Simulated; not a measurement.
# GaCl (SMILES [Cl][Ga]) at revPBE/STO-3G

Aim: the electronic atomisation energy of GaCl at revPBE/STO-3G, from 3 runs. 

Program for the calculation: unnamed code.

51 further runs of the same task are left out: 26 that didn't finish, 25 set aside as unsound or not needed.

### 1 The system as given

The species is GaCl (2 atoms), meant as a singlet with charge 0. As SMILES, `[Cl][Ga]`. Geometry: a GFN2-xTB relaxation, a rough one for these elements and not checked as a minimum.

Bond lengths: Cl1–Ga2 2.169 Å.

### 2 The energy at revPBE/STO-3G

job.yaml

```yaml
basis:
  gaussian:
    orbitals: STO-3G
crystal:
  periodic: [false, false, false]
  atoms:
    - {symbol: Cl, position_ang: [0.000000, 0.000000, 0.000000]}
    - {symbol: Ga, position_ang: [0.000000, 0.000000, 2.168600]}
hamiltonian:
  xc: {name: revPBE}
accuracy: high
```

The run is started by

```bash
$ dft run job.yaml --threads 1 --pin off --max-ram 2610MiB --events-out events.jsonl --progress --plain --runs-dir runs
```

The log of the run:

```text
Warning: RAYON_NUM_THREADS=1 ignored (pool sized by the plan → 1); use --threads N
Functional definition: revPBE
  name "revPBE"
  parameter kappa = 1.245
  parameter beta = 0.06672455060314922
  exchange = pbe_x(kappa = kappa, mu = beta*pi^2/3)
  correlation = pbe_c(beta = beta)
370 factors; integrals over basis functions are off by at most 4.8e-9 eV
mean field evaluation 1: about -63830.7603 eV, gradient 6.2e1 eV
mean field evaluation 2: about -63954.0728 eV, gradient 8.2e1 eV
mean field evaluation 4: about -64135.5396 eV, gradient 2.8e1 eV
mean field evaluation 8: about -64131.0688 eV, gradient 4.4e1 eV
mean field evaluation 16: about -64141.7795 eV, gradient 7.3e-1 eV
mean field evaluation 32: about -64141.8666 eV, gradient 1.5e-8 eV
mean field evaluation 64: about -64014.8264 eV, gradient 5.8e1 eV
mean field evaluation 96: about -64028.3327 eV, gradient 6.8e1 eV
mean field evaluation 128: about -64141.7740 eV, gradient 4.5e-1 eV
mean field evaluation 160: about -64141.7056 eV, gradient 6.5e-2 eV
mean field evaluation 192: about -64141.7765 eV, gradient 2.5e-1 eV
mean field evaluation 224: about -64141.8158 eV, gradient 2.0e-1 eV
mean field -64141.86659009 eV, -2357.1701202672 hartree, gradient 1.6e-8 eV, S^2 0.000000; 3 other end points of the search recorded, 0 dependent functions left out
reference -64141.86659207 eV, -2357.1701203400 hartree; 24, 24 occupied and 3, 3 virtual orbitals, 370 factors
Total energy: -64141.86659207 eV, -2357.1701203400 hartree
```

It took 8.4 s on 1 thread of Arm Neoverse V1, shared host.

### 3 The Cl atom at the same level

job.yaml

```yaml
crystal:
  periodic: [false, false, false]
  atoms:
    - symbol: Cl
      position_ang: [0.000000, 0.000000, 0.000000]
basis:
  gaussian:
    orbitals: STO-3G
magnetization:
  spin_polarized: true
  initial_magnetization: 1
hamiltonian:
  xc: {name: revPBE}
accuracy: high
```

Run the same way, it converges to -455.03639 Eh (log not shown).

### 4 The Ga atom, same level

job.yaml

```yaml
basis:
  gaussian:
    orbitals: STO-3G
crystal:
  periodic: [false, false, false]
  atoms:
    - {symbol: Ga, position_ang: [0.000000, 0.000000, 0.000000]}
accuracy: high
hamiltonian:
  xc: {name: revPBE}
magnetization:
  spin_polarized: true
  initial_magnetization: 1
```

Run the same way, it converges to -1901.95518 Eh (log not shown).

### 5 Outcome

Level: revPBE/STO-3G.

| quantity | value |
| --- | --- |
| molecule: total energy | -2357.17012 Eh |
| Cl atom: total energy | -455.03639 Eh |
| Cl atom: ⟨S²⟩ | 0.750 |
| Ga atom: total energy | -1901.95518 Eh |
| Ga atom: ⟨S²⟩ | 1.598 |
| electronic atomisation energy | 4.859 eV |

Taking the molecule apart into free atoms costs 4.86 eV (469 kJ/mol), before zero-point energy and without spin-orbit coupling. In a minimal basis such a difference can be off by several eV, whatever the method. ⟨S²⟩ (Ga atom) is 1.60 where a pure doublet has 0.75: the reference is spin-contaminated.
